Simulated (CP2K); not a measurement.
# CH6BFSi (SMILES BC[SiH2]F): a chain of runs, part 2 of 2

CP2K 2026.2. The steps go on from the part before.

### 3 Vibrational wavenumbers at GFN1-xTB (run 2)

Contents of calc.inp:

```
&GLOBAL
    PROJECT calc
    RUN_TYPE VIBRATIONAL_ANALYSIS
    PRINT_LEVEL LOW
&END GLOBAL

&FORCE_EVAL
    METHOD QS
    &DFT
        CHARGE 0
        MULTIPLICITY 1
        # Quickstep
        &QS
            METHOD XTB
            EPS_DEFAULT 1.0E-10
            &XTB
                GFN_TYPE 1
                CHECK_ATOMIC_CHARGES F
            &END XTB
        &END QS
        # no periodic images
        &POISSON
            PERIODIC NONE
            POISSON_SOLVER ANALYTIC
        &END POISSON
        # self-consistent field
        &SCF
            SCF_GUESS ATOMIC
            EPS_SCF 1.0E-08
            MAX_SCF 150
            &DIAGONALIZATION
                ALGORITHM STANDARD
            &END DIAGONALIZATION
            &MIXING
                METHOD DIRECT_P_MIXING
                ALPHA 0.4
            &END MIXING
        &END SCF
        &PRINT
            &MOMENTS
                PERIODIC F
                REFERENCE COM
                MAX_MOMENT 1
            &END MOMENTS
            &MULLIKEN OFF
            &END MULLIKEN
            &HIRSHFELD OFF
            &END HIRSHFELD
        &END PRINT
    &END DFT
    &SUBSYS
        &CELL
            ABC [angstrom] 12.5 10.9 11.2
            PERIODIC NONE
        &END CELL
        &COORD
            UNIT bohr
            B      8.5534371    11.4000336    10.2444359
            C     10.6698661     9.4933812     9.6585924
            Si    13.9278692    10.4562968    10.9304613
            F     15.8445580     8.2882405    10.1435887
            H      8.1093628    13.0966902     8.8429545
            H      7.3515637    11.2454729    12.1341620
            H     10.9301646     9.2329241     7.6132984
            H     10.2803860     7.6269554    10.4849508
            H     14.0059565    10.5357164    13.6603124
            H     14.8817822    12.7289117     9.7524476
        &END COORD
        &TOPOLOGY
            &CENTER_COORDINATES
            &END CENTER_COORDINATES
        &END TOPOLOGY
    &END SUBSYS
&END FORCE_EVAL

# normal modes by finite differences
&VIBRATIONAL_ANALYSIS
    DX 0.01
    INTENSITIES T
    NPROC_REP 1
    # extra output
    &PRINT
        &PROGRAM_RUN_INFO ON
        &END PROGRAM_RUN_INFO
    &END PRINT
&END VIBRATIONAL_ANALYSIS
```

Run with:

```bash
$ OMP_NUM_THREADS=1 cp2k.psmp -i calc.inp > calc.out 2>&1
```

The program printed, shortened:

```text
CP2K| version string:                                       CP2K version 2026.2
[...]
 GLOBAL| Method name                                                        CP2K
[...]
 GLOBAL| Run type                                           VIBRATIONAL_ANALYSIS
[...]
                             - Atoms:                                         10
[...]
                             - Spherical basis functions:                     33
[...]
  Dipole moment [Debye]
    X=   -0.00211023 Y=    0.00222578 Z=   -0.00879125     Total=     0.00931092
 VIB|
[...]
 VIB|Frequency (cm^-1)  7.0715429028E+01    1.5000768146E+02    2.2787341530E+02
 VIB|IR int (KM/Mole)   3.0153885396E+00    3.4113049378E+00    2.8153723242E+00
[...]
 VIB|Frequency (cm^-1)  2.2413127761E+03    2.2436690838E+03    2.5312774710E+03
 VIB|IR int (KM/Mole)   8.3456231552E+01    3.4108050313E+01    1.1880261222E+02
[...]
 VIB|Frequency (cm^-1)  2.5598480133E+03    2.9177494986E+03    2.9407312482E+03
 VIB|IR int (KM/Mole)   1.1616198032E+02    9.9895430418E+00    2.1771878935E+00
[...]
```

Wall time 3.3 s (1 thread of Arm Neoverse N1, shared host); peak memory 0.16 GiB.

### 4 Outcome

The summary covers parts 1 to 2.

| quantity | value |
| --- | --- |
| run 1, GFN1-xTB: total energy at the end | -13.80374 Eh |
| run 1, GFN1-xTB: dipole moment (from atomic charges alone) | 0.55 D |
| run 1, GFN1-xTB: dispersion energy | -7.20 kJ/mol |
| run 2, GFN1-xTB: lowest harmonic wavenumber | 71 cm⁻¹ |
| run 2, GFN1-xTB: highest harmonic wavenumber | 2941 cm⁻¹ |
| run 2, GFN1-xTB: zero-point energy | 169.7 kJ/mol |

The dipole (run 1, GFN1-xTB) comes from point charges on the atoms alone, without atomic dipoles, so it is partial. The optimisation (run 1, GFN1-xTB) took 25 steps and changed the energy by -0.432 eV. All 24 modes (run 2, GFN1-xTB) are real, so the shape is a minimum at this level.
